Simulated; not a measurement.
# Hydrogen-ended nanocrystal of C, AlC28H36, with Al started on a C site

Aim: relax the confined piece and see how wide its gap is by PBEsol and HSE06.

All numbers are computed with an electronic-structure code (PAW, plane waves).

### Step 1. The starting cell

65 atoms (1 Al, 28 C, 36 H); a = 18.000 Å, b = 18.000 Å, c = 18.000 Å, α = 90.00°, β = 90.00°, γ = 90.00°. All atoms were shaken off their sites by about 0.02 Å along each axis. Defect site 1: (0.500, 0.500, 0.500). Starting moments add up to 1 μB.

Plan of the steps: (2) PBEsol relaxation at the Γ point alone, on 1 × NVIDIA H100 80GB HBM3 with 2 threads of AMD EPYC 7R13; (3) HSE06 single point at the Γ point alone, on 1 × NVIDIA H100 80GB HBM3 with 2 threads of AMD EPYC 7R13.

### Step 2. Relaxation of the positions (PBEsol)

Contents of in.yaml:

```yaml
crystal:
  lattice:
    - [18.000000, 0.000000, 0.000000]
    - [0.000000, 18.000000, 0.000000]
    - [0.000000, 0.000000, 18.000000]
  atoms:
    - { symbol: Al, position: [0.499726, 0.501385, 0.500051], spin: 0.2 }
    - { symbol: C, position: [0.351947, 0.551103, 0.547963] }
    - { symbol: C, position: [0.549149, 0.352304, 0.548406] }
    - { symbol: C, position: [0.549739, 0.548902, 0.351196] }
    - { symbol: C, position: [0.550421, 0.547831, 0.547242], spin: 0.2 }
    - { symbol: C, position: [0.400531, 0.399642, 0.501949] }
    - { symbol: C, position: [0.402886, 0.598460, 0.499996] }
    - { symbol: C, position: [0.597968, 0.402466, 0.502079] }
    - { symbol: C, position: [0.601895, 0.598429, 0.501203] }
    - { symbol: C, position: [0.450500, 0.449479, 0.349547] }
    - { symbol: C, position: [0.449235, 0.449474, 0.550500], spin: 0.2 }
    - { symbol: C, position: [0.450586, 0.647091, 0.549140] }
    - { symbol: C, position: [0.647776, 0.451083, 0.550113] }
    - { symbol: C, position: [0.403350, 0.499411, 0.401645] }
    - { symbol: C, position: [0.401862, 0.500443, 0.597432] }
    - { symbol: C, position: [0.599243, 0.499640, 0.402476] }
    - { symbol: C, position: [0.598881, 0.499513, 0.598652] }
    - { symbol: C, position: [0.447942, 0.351768, 0.449231] }
    - { symbol: C, position: [0.451756, 0.547848, 0.451792], spin: 0.2 }
    - { symbol: C, position: [0.450608, 0.548231, 0.650493] }
    - { symbol: C, position: [0.648182, 0.549027, 0.448523] }
    - { symbol: C, position: [0.499187, 0.401705, 0.401376] }
    - { symbol: C, position: [0.499227, 0.400647, 0.599500] }
    - { symbol: C, position: [0.500203, 0.598981, 0.401357] }
    - { symbol: C, position: [0.499378, 0.599608, 0.598426] }
    - { symbol: C, position: [0.351278, 0.450526, 0.451091] }
    - { symbol: C, position: [0.547823, 0.449201, 0.451141], spin: 0.2 }
    - { symbol: C, position: [0.550783, 0.450542, 0.647517] }
    - { symbol: C, position: [0.548812, 0.647039, 0.449682] }
    - { symbol: H, position: [0.315287, 0.512074, 0.512843] }
    - { symbol: H, position: [0.315748, 0.585992, 0.585673] }
    - { symbol: H, position: [0.512819, 0.316002, 0.512736] }
    - { symbol: H, position: [0.586113, 0.316716, 0.586076] }
    - { symbol: H, position: [0.512818, 0.510940, 0.316342] }
    - { symbol: H, position: [0.585459, 0.585761, 0.315572] }
    - { symbol: H, position: [0.365181, 0.362616, 0.535487] }
    - { symbol: H, position: [0.364913, 0.635177, 0.462888] }
    - { symbol: H, position: [0.633010, 0.364955, 0.462491] }
    - { symbol: H, position: [0.636406, 0.635466, 0.538062] }
    - { symbol: H, position: [0.415635, 0.412173, 0.316161] }
    - { symbol: H, position: [0.486342, 0.486585, 0.316519] }
    - { symbol: H, position: [0.412903, 0.685185, 0.585177] }
    - { symbol: H, position: [0.485687, 0.684552, 0.511413] }
    - { symbol: H, position: [0.685723, 0.414220, 0.586200] }
    - { symbol: H, position: [0.685059, 0.486414, 0.512134] }
    - { symbol: H, position: [0.364537, 0.536402, 0.365000] }
    - { symbol: H, position: [0.364665, 0.462766, 0.634755] }
    - { symbol: H, position: [0.636775, 0.463567, 0.364887] }
    - { symbol: H, position: [0.634380, 0.536523, 0.636576] }
    - { symbol: H, position: [0.414281, 0.314833, 0.414339] }
    - { symbol: H, position: [0.486675, 0.315076, 0.486258] }
    - { symbol: H, position: [0.413796, 0.585623, 0.685293] }
    - { symbol: H, position: [0.486809, 0.511600, 0.685461] }
    - { symbol: H, position: [0.687706, 0.513271, 0.487595] }
    - { symbol: H, position: [0.685022, 0.584673, 0.414377] }
    - { symbol: H, position: [0.537714, 0.363828, 0.363993] }
    - { symbol: H, position: [0.464650, 0.364910, 0.634340] }
    - { symbol: H, position: [0.463764, 0.635068, 0.365319] }
    - { symbol: H, position: [0.536442, 0.636020, 0.636172] }
    - { symbol: H, position: [0.316372, 0.413980, 0.414195] }
    - { symbol: H, position: [0.315777, 0.486275, 0.488111] }
    - { symbol: H, position: [0.512404, 0.486803, 0.684328] }
    - { symbol: H, position: [0.587659, 0.414653, 0.686960] }
    - { symbol: H, position: [0.512080, 0.685395, 0.488406] }
    - { symbol: H, position: [0.588164, 0.685991, 0.414078] }
kpoints:
  mp_grid: { grid: [1, 1, 1] }
hamiltonian:
  xc: pbesol
magnetization:
  spin_polarized: true
scf:
  occupations: { method: fermi_dirac, width: 0.01 }
relax:
  f_tol: 0.03
  max_steps: 80
  escape_saddle: false
  adjacent_minimum: "off"
output:
  forces: true
  eigenvalues: true
  populations: true
```

Started as:

```console
> dft run in.yaml --threads 2 --pin off --max-ram 20900MiB --runs-dir r --events-out ev --progress --plain --backend cuda --devices 0, --max-vram 18GiB
```

Further steps of the session: HSE06 on the final geometry.

**Question.** What will these runs give? Wanted: for each run, top filled to lowest empty; moment.

**Answer**, as computed:

| level | time | top filled to lowest empty (eV) | moment (μB) |
| --- | --- | --- | --- |
| PBEsol, relaxation | 55 s (GPU) | 0.25 | 1.00 |
| HSE06 | 1.8 min (GPU) | 0.75 | 1.00 |

```
            quantity                               value
          relaxation  11 recorded steps, 32.90 eV gained
       largest shift                        0.53 Å (H64)
          mean bonds  Al–C 1.906, C–C 1.560, C–H 1.103 Å
largest local moment                       +0.22 μB on C
```

**Reading.** Relaxation gains 32.90 eV, with shifts up to 0.53 Å (H64). Capping hydrogens come as close as 1.51 Å, so the surface is strained, and its states can set the spacing. At the same k points, PBEsol gives a spacing 0.50 eV smaller than the 0.75 eV of HSE06. In a defect cell this spacing can involve defect levels, so it need not be the gap.
